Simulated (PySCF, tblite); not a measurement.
# C₆H₁₀OP₃−: geometry, infrared bands and NMR shifts

What infrared bands and NMR shifts should C₆H₁₀OP₃− (`COc1ppc(C(C)C)[p-]1`) show?

The runs use tblite 0.8.0 and PySCF 2.14.0, with density-fitted response routines of our own; the level of theory stands in each step. All values are computed, except where a source is named. Atoms count from 0, in the outputs and in this text.

### 1 The molecule as given

20 atoms, charge -1, multiplicity 1; geometry from: force field or distance geometry start.

Bonds of the start (Å): C0–O1 1.37, O1–C2 1.35, C2–P3 1.73, P3–P4 2.22, P4–C5 1.74, C5–C6 1.48, C6–C7 1.53, C6–C8 1.48, C5–P9 1.82, P9–C2 1.90, C0–H10 1.12, C0–H11 1.09, C0–H12 1.13, C6–H13 1.12, C7–H14 1.10, C7–H15 1.12, C7–H16 1.12, C8–H17 1.13, C8–H18 1.10, C8–H19 1.12.

### 2 Relaxing the molecule with GFN2-xTB

What the job is given:

```
{"job": {"kind": "relax", "xc": "GFN2-xTB", "basis": "xTB"}, "charge": -1, "multiplicity": 1}
C      4.427300     0.346300    -0.688900
O      3.451700     0.191500     0.262800
C      2.190500     0.167200    -0.205700
P      1.917100     0.354300    -1.900700
P     -0.287600     0.199100    -1.676200
C     -0.528500    -0.007900     0.034800
C     -1.886200    -0.145100     0.609900
C     -2.526900    -1.424800     0.082500
C     -2.813100     0.971200     0.305500
P      0.897200    -0.057000     1.169100
H      5.214000    -0.430300    -0.520500
H      4.109800     0.226400    -1.724100
H      4.965200     1.327000    -0.545300
H     -1.821700    -0.271100     1.718700
H     -2.701600    -1.276900    -0.996100
H     -3.445600    -1.677300     0.663500
H     -1.742600    -2.213000     0.234200
H     -3.751200     0.786400     0.916900
H     -2.478200     1.979400     0.595300
H     -3.194700     0.965400    -0.748400
```

Launch:

```sh
> OMP_NUM_THREADS=1 python probes_run.py task.json out
```

The driver reads the jobs from task.json and runs them one after another.

Log:

```text
step      E/eV     max force
  0    -809.58293    2.970
  1    -810.09645    2.235
  2    -810.30881    0.798
  3    -810.35865    0.770
  4    -810.41726    0.661
  5    -810.43543    0.394
  6    -810.45411    0.222
  7    -810.46199    0.219
  8    -810.47082    0.272
  9    -810.47908    0.237
 10    -810.48665    0.176
 11    -810.49268    0.172
 12    -810.49922    0.219
 13    -810.50672    0.214
 14    -810.51335    0.175
 15    -810.51759    0.148
 16    -810.52033    0.117
 17    -810.52260    0.110
 18    -810.52435    0.102
 19    -810.52548    0.090
 20    -810.52645    0.091
 21    -810.52777    0.098
 22    -810.52958    0.120
 23    -810.53131    0.113
 24    -810.53245    0.068
 25    -810.53333    0.068
 26    -810.53445    0.119
 27    -810.53590    0.137
 28    -810.53746    0.106
 29    -810.53893    0.112
 30    -810.54046    0.108
 31    -810.54247    0.153
 32    -810.54503    0.160
 33    -810.54742    0.099
 34    -810.54930    0.093
 35    -810.55142    0.120
 36    -810.55468    0.200
 37    -810.55925    0.240
 38    -810.56417    0.182
 39    -810.56633    0.250
 40    -810.57104    0.185
 41    -810.57394    0.143
 42    -810.57955    0.143
 43    -810.58209    0.119
 44    -810.58586    0.104
 45    -810.58813    0.089
 46    -810.58998    0.112
 47    -810.59184    0.128
 48    -810.59366    0.123
 49    -810.59619    0.093
 50    -810.59714    0.074
 51    -810.59896    0.074
 52    -810.59998    0.078
 53    -810.60098    0.075
 54    -810.60196    0.090
 55    -810.60320    0.085
 56    -810.60446    0.106
 57    -810.60558    0.095
 58    -810.60652    0.066
 59    -810.60731    0.055
 60    -810.60806    0.066
 61    -810.60877    0.068
 62    -810.60941    0.049
 63    -810.60990    0.035
 64    -810.61024    0.031
 65    -810.61044    0.038
 66    -810.61057    0.036
 67    -810.61072    0.028
 68    -810.61092    0.034
 69    -810.61114    0.041
 70    -810.61137    0.044
 71    -810.61158    0.039
 72    -810.61175    0.029
 73    -810.61190    0.029
 74    -810.61204    0.030
 75    -810.61217    0.024
 76    -810.61229    0.021
 77    -810.61241    0.025
 78    -810.61253    0.027
 79    -810.61265    0.030
 80    -810.61280    0.030
 81    -810.61298    0.028
 82    -810.61316    0.028
 83    -810.61332    0.029
 84    -810.61347    0.029
 85    -810.61360    0.024
 86    -810.61370    0.018
 87    -810.61376    0.015
 88    -810.61379    0.014
 89    -810.61383    0.011
 90    -810.61387    0.012
 91    -810.61393    0.015
 92    -810.61398    0.017
 93    -810.61404    0.019
 94    -810.61410    0.018
 95    -810.61415    0.013
 96    -810.61420    0.014
 97    -810.61424    0.013
 98    -810.61429    0.018
 99    -810.61434    0.019
100    -810.61439    0.015
101    -810.61443    0.014
102    -810.61446    0.013
103    -810.61450    0.014
104    -810.61455    0.016
105    -810.61460    0.014
106    -810.61465    0.013
107    -810.61469    0.014
108    -810.61474    0.015
109    -810.61481    0.018
110    -810.61487    0.015
111    -810.61491    0.012
112    -810.61493    0.013
113    -810.61497    0.013
114    -810.61500    0.011
115    -810.61503    0.011
116    -810.61505    0.010
117    -810.61507    0.011
118    -810.61510    0.011
119    -810.61513    0.011
120    -810.61516    0.013
121    -810.61518    0.011
122    -810.61520    0.010
123    -810.61523    0.011
124    -810.61525    0.013
125    -810.61527    0.009
```

Step by step: (not every step is listed)

```csv
step,energy from step 0 (eV),largest force (eV/Å)
0,0.0000,2.9699
1,-0.5135,2.2354
2,-0.7259,0.7979
3,-0.7757,0.7696
4,-0.8343,0.6607
5,-0.8525,0.3938
6,-0.8712,0.2224
7,-0.8791,0.2187
8,-0.8879,0.2721
19,-0.9425,0.0897
30,-0.9575,0.1083
41,-0.9910,0.1427
52,-1.0170,0.0784
63,-1.0270,0.0355
74,-1.0291,0.0300
85,-1.0307,0.0242
96,-1.0313,0.0137
107,-1.0318,0.0141
118,-1.0322,0.0107
120,-1.0322,0.0130
121,-1.0322,0.0108
122,-1.0323,0.0100
123,-1.0323,0.0107
124,-1.0323,0.0129
125,-1.0323,0.0090
```

Distances of close pairs at the start and the end, largest changes first:

```csv
bond,before (Å),after (Å),change (Å)
C2–P9,1.901,1.747,-0.154
P3–P4,2.222,2.093,-0.129
C5–P9,1.823,1.747,-0.076
C8–H17,1.135,1.091,-0.044
C6–C8,1.483,1.526,+0.043
C7–H16,1.122,1.088,-0.034
C8–H19,1.121,1.088,-0.033
C5–C6,1.481,1.512,+0.031
```

The next job starts from the end point, and lists it.

### 3 Harmonic vibrations with GFN2-xTB

What the job is given:

```
{"job": {"kind": "ir", "xc": "GFN2-xTB", "basis": "xTB"}, "charge": -1, "multiplicity": 1}
C      4.399578     0.274356    -0.673803
O      3.403538     0.036408     0.270187
C      2.112492     0.145824    -0.193841
P      1.729161     0.574680    -1.832494
P     -0.356044     0.493750    -1.673046
C     -0.492083     0.056684     0.000064
C     -1.854021    -0.177038     0.614574
C     -2.466623    -1.465295     0.066357
C     -2.789879     1.002456     0.367757
P      0.903074    -0.186549     1.022393
H      5.358538     0.134716    -0.171143
H      4.310592    -0.419153    -1.520688
H      4.327315     1.294808    -1.072871
H     -1.711095    -0.295039     1.697815
H     -2.591070    -1.376498    -1.011219
H     -3.437663    -1.662314     0.523805
H     -1.804887    -2.305773     0.267046
H     -3.761751     0.832664     0.833906
H     -2.358289     1.914293     0.775346
H     -2.926028     1.137700    -0.702878
```

Log:

```text
mode    cm-1     km/mol
  1      22.7      0.91
  2      71.6      4.33
  3     114.2      1.11
  4     144.6      2.93
  5     146.6      0.14
  6     204.6      0.26
  7     216.8      2.27
  8     222.6      0.41
  9     228.8      0.20
 10     243.6      0.26
 11     256.6      0.42
 12     325.7      0.34
 13     395.7      0.45
 14     411.7     11.56
 15     448.1      6.16
 16     471.7      0.83
 17     492.5      0.17
 18     578.2      0.61
 19     618.3      4.80
 20     627.8      0.72
 21     917.2      0.61
 22     940.3      1.55
 23     958.4      5.18
 24     981.5      0.46
 25    1014.3     25.70
 26    1039.2     16.16
 27    1055.5     13.18
 28    1132.1      3.43
 29    1136.2      2.91
 30    1150.7    224.34
 31    1166.4     12.54
 32    1189.1     49.59
 33    1205.2     46.14
 34    1311.4      7.18
 35    1318.9     10.29
 36    1388.3      1.95
 37    1401.4      1.80
 38    1402.2      0.27
 39    1452.7      1.56
 40    1489.0      7.81
 41    1489.4      0.11
 42    1496.7      1.53
 43    1498.4      0.69
 44    1509.6      0.90
 45    2873.0     45.48
 46    2879.7     37.50
 47    2904.7     21.74
 48    2972.0     11.97
 49    2978.1    195.96
 50    2979.2    125.84
 51    3018.3     26.53
 52    3024.0     10.29
 53    3024.8     50.86
 54    3030.9     19.91
```

Which atoms move in the most intense modes:

```csv
cm⁻¹,km/mol,atoms
1151,224.3,"C2 35 %, O1 34 %, C0 15 %"
1189,49.6,"O1 16 %, C2 16 %, H10 15 %, C0 12 %"
1205,46.1,"C5 30 %, H13 19 %, C6 18 %"
2873,45.5,"H11 48 %, H12 44 %"
2880,37.5,H13 93 %
2978,196.0,"H10 77 %, H17 11 %"
2979,125.8,"H17 52 %, H15 25 %, H10 16 %"
3025,50.9,"H18 57 %, H14 28 %"
```

### 4 NMR shieldings: PBE0/pcSseg-1

The job, as its differences from that of step 3:

```diff
@@ -1,2 +1,2 @@
-{"job": {"kind": "ir", "xc": "GFN2-xTB", "basis": "xTB"}, "charge": -1, "multiplicity": 1}
+{"job": {"kind": "nmr", "xc": "PBE0", "basis": "pcSseg-1"}, "charge": -1, "multiplicity": 1}
 C      4.399578     0.274356    -0.673803
```

Level: GIAO PBE0/pcSseg-1 NMR shielding, non-relativistic, gas phase.

Log:

```text
coarse grid: 18680 points
cycle   1  E = -1332.9862306664  dE =  1.369e+00  |g| = 6.195e-01  |ddm| = 4.435e+00
cycle   2  E = -1332.8988463798  dE =  8.738e-02  |g| = 8.844e-01  |ddm| = 1.773e+00
cycle   3  E = -1333.0749324539  dE = -1.761e-01  |g| = 1.910e-01  |ddm| = 1.109e+00
cycle   4  E = -1333.0843815345  dE = -9.449e-03  |g| = 6.338e-02  |ddm| = 3.051e-01
cycle   5  E = -1333.0853110063  dE = -9.295e-04  |g| = 2.810e-02  |ddm| = 1.061e-01
cycle   6  E = -1333.0855111773  dE = -2.002e-04  |g| = 6.760e-03  |ddm| = 3.988e-02
cycle   7  E = -1333.0855168556  dE = -5.678e-06  |g| = 4.461e-03  |ddm| = 1.209e-02
cycle   8  E = -1333.0855229960  dE = -6.140e-06  |g| = 8.194e-04  |ddm| = 6.969e-03
final grid: 167960 points
cycle   9  E = -1333.1578866426  dE = -3.591e-05  |g| = 1.360e-02  |ddm| = 3.390e-02
cycle  10  E = -1333.1578167595  dE =  6.988e-05  |g| = 2.152e-02  |ddm| = 3.053e-02
cycle  11  E = -1333.1579264464  dE = -1.097e-04  |g| = 3.357e-03  |ddm| = 2.291e-02
cycle  12  E = -1333.1579296376  dE = -3.191e-06  |g| = 5.697e-04  |ddm| = 4.628e-03
cycle  13  E = -1333.1579297142  dE = -7.664e-08  |g| = 2.099e-04  |ddm| = 8.253e-04
cycle  14  E = -1333.1579297237  dE = -9.431e-09  |g| = 8.329e-05  |ddm| = 3.174e-04
cycle  15  E = -1333.1579297252  dE = -1.568e-09  |g| = 4.032e-05  |ddm| = 1.430e-04
cycle  16  E = -1333.1579297257  dE = -4.729e-10  |g| = 6.724e-06  |ddm| = 5.545e-05
converged SCF energy = -1333.1579297257

GIAO shielding tensors (ppm)
atom      isotropic    diamagn.    paramagn.     s11        s22        s33       span
  0 C      126.107     243.369    -117.262    100.857    103.594    173.869     73.011
  1 O      204.949     399.282    -194.333     50.517    252.483    311.848    261.332
  2 C      -44.877     268.511    -313.388   -178.341    -12.253     55.963    234.303
  3 P      164.059     972.868    -808.809    -15.998     95.951    412.224    428.222
  4 P      133.435     971.890    -838.455    -62.923     65.451    397.779    460.702
  5 C      -25.132     267.262    -292.394   -177.337    -34.383    136.325    313.662
  6 C      148.275     242.489     -94.214    136.775    149.938    158.113     21.337
  7 C      150.630     247.251     -96.621    132.046    138.180    181.663     49.617
  8 C      155.248     247.087     -91.838    136.856    149.297    179.592     42.736
  9 P      108.058     971.889    -863.831    -27.905     56.278    295.800    323.704
 10 H       27.816      27.437       0.379     23.255     26.522     33.670     10.415
 11 H       27.681      29.301      -1.620     24.078     26.176     32.790      8.711
 12 H       27.691      29.222      -1.531     24.047     26.096     32.931      8.885
 13 H       27.946      33.196      -5.250     22.561     28.309     32.968     10.407
 14 H       30.056      31.215      -1.159     26.159     30.837     33.172      7.013
 15 H       30.595      30.047       0.548     26.748     27.175     37.863     11.115
 16 H       30.271      30.887      -0.616     26.145     29.444     35.225      9.080
 17 H       30.710      29.790       0.920     26.496     27.951     37.682     11.186
 18 H       30.315      30.751      -0.436     26.731     28.519     35.695      8.964
 19 H       29.543      31.271      -1.728     24.938     30.639     33.052      8.114
```

Wall time 78 s (1 thread of Arm Neoverse V1, shared host); peak memory 1.1 GiB.

The references, computed at this level on geometries of the same kind, shield at (ppm): 1H TMS 31.72, 13C TMS 186.9, 17O H2O 336.1, 31P H3PO4 318.4. Their shielding less the atom's gives the shift. The references are single molecules in the gas phase, so shifts against H2O, NH3 or PH3 are not on the usual liquid scales. Atoms listed in one row are averaged.

```csv
atoms,environment,σ (ppm),δ (ppm)
C2,aromatic carbon bearing oxygen,-44.9,231.8
C5,substituted aromatic carbon,-25.1,212.1
C0,methyl carbon bonded to O,126.1,60.8
C6,sp3 CH on an aromatic ring,148.3,38.6
"C7, C8",methyl carbon,152.9,34.0
"H10, H11, H12",hydrogen on a methyl carbon bonded to O,27.73,3.99
H13,hydrogen on an sp3 CH on an aromatic ring,27.95,3.77
"H14, H15, H16, H17, H18, H19",hydrogen on a methyl carbon,30.25,1.47
O1,ether oxygen,204.9,131.1
P9,"phosphorus bonded to 2 C, in a 5-membered ring",108.1,210.3
P4,"phosphorus bonded to C, P, in a 5-membered ring",133.4,184.9
P3,"phosphorus bonded to C, P, in a 5-membered ring",164.1,154.3
```

The run also stored atomic charges by several schemes (e):

```csv
atoms,Mulliken,IAO,Hirshfeld,ESP fit
C0,-0.03,-0.20,-0.06,-0.04
O1,-0.47,-0.33,-0.14,-0.28
C2,-0.29,-0.28,-0.09,0.34
P3,-0.08,-0.13,-0.19,-0.38
P4,-0.01,-0.08,-0.16,-0.33
C5,-0.65,-0.48,-0.14,0.11
C6,-0.28,-0.08,-0.03,0.29
"C7, C8",-0.19,-0.41,-0.13,-0.40
P9,0.27,0.14,-0.12,-0.53
```

Mayer bond orders: C0–O1 0.94, O1–C2 0.92, C2–P3 1.31, P3–P4 1.23, P4–C5 1.35, C5–C6 1.00, C6–C7 1.01, C6–C8 1.03, C5–P9 1.25, P9–C2 1.21.

Ring of atoms C2, P3, P4, C5, P9: NICS(0) -10.4, NICS(1) -10.7, NICS(1)zz -23.5 ppm.

### 5 Summary of results

| quantity | value |
| --- | --- |
| strongest single infrared mode (GFN2-xTB) | 1151 cm⁻¹, 224 km/mol |
| zero-point energy (GFN2-xTB) | 93.7 kcal/mol |
| 13C shifts against TMS (PBE0/pcSseg-1, means over atoms taken as alike) | 231.8, 212.1, 60.8, 38.6, 34.0 ppm |
| 1H shifts against TMS (PBE0/pcSseg-1, means over atoms taken as alike) | 3.99, 3.77, 1.47 ppm |
| 17O shifts against H2O (PBE0/pcSseg-1) | 131.1 ppm |
| 31P shifts against H3PO4 (PBE0/pcSseg-1) | 210.3, 184.9, 154.3 ppm |

In words: The optimisation took 125 steps and gained 1.032 eV; among the bonded pairs, C2–P9 changed most, from 1.901 to 1.747 Å. No mode is imaginary among the 54: a minimum at this level. The strongest single mode, at 1151 cm⁻¹, is carried by C2, O1, C0. GFN2-xTB is a fitted tight-binding method: band positions and strengths are rough. Its intensities can rank the bands wrongly. The most deshielded hydrogen is H10, H11, H12 (mean) (hydrogen on a methyl carbon bonded to O), at 3.99 ppm: its carbon carries O, which withdraws density. At PBE0/pcSseg-1: Shielding is most anisotropic at P4 (span 461 ppm, paramagnetic term -838 ppm). NICS(1)zz of -23 ppm above the planar ring from C2 marks a diatropic (aromatic) ring current.
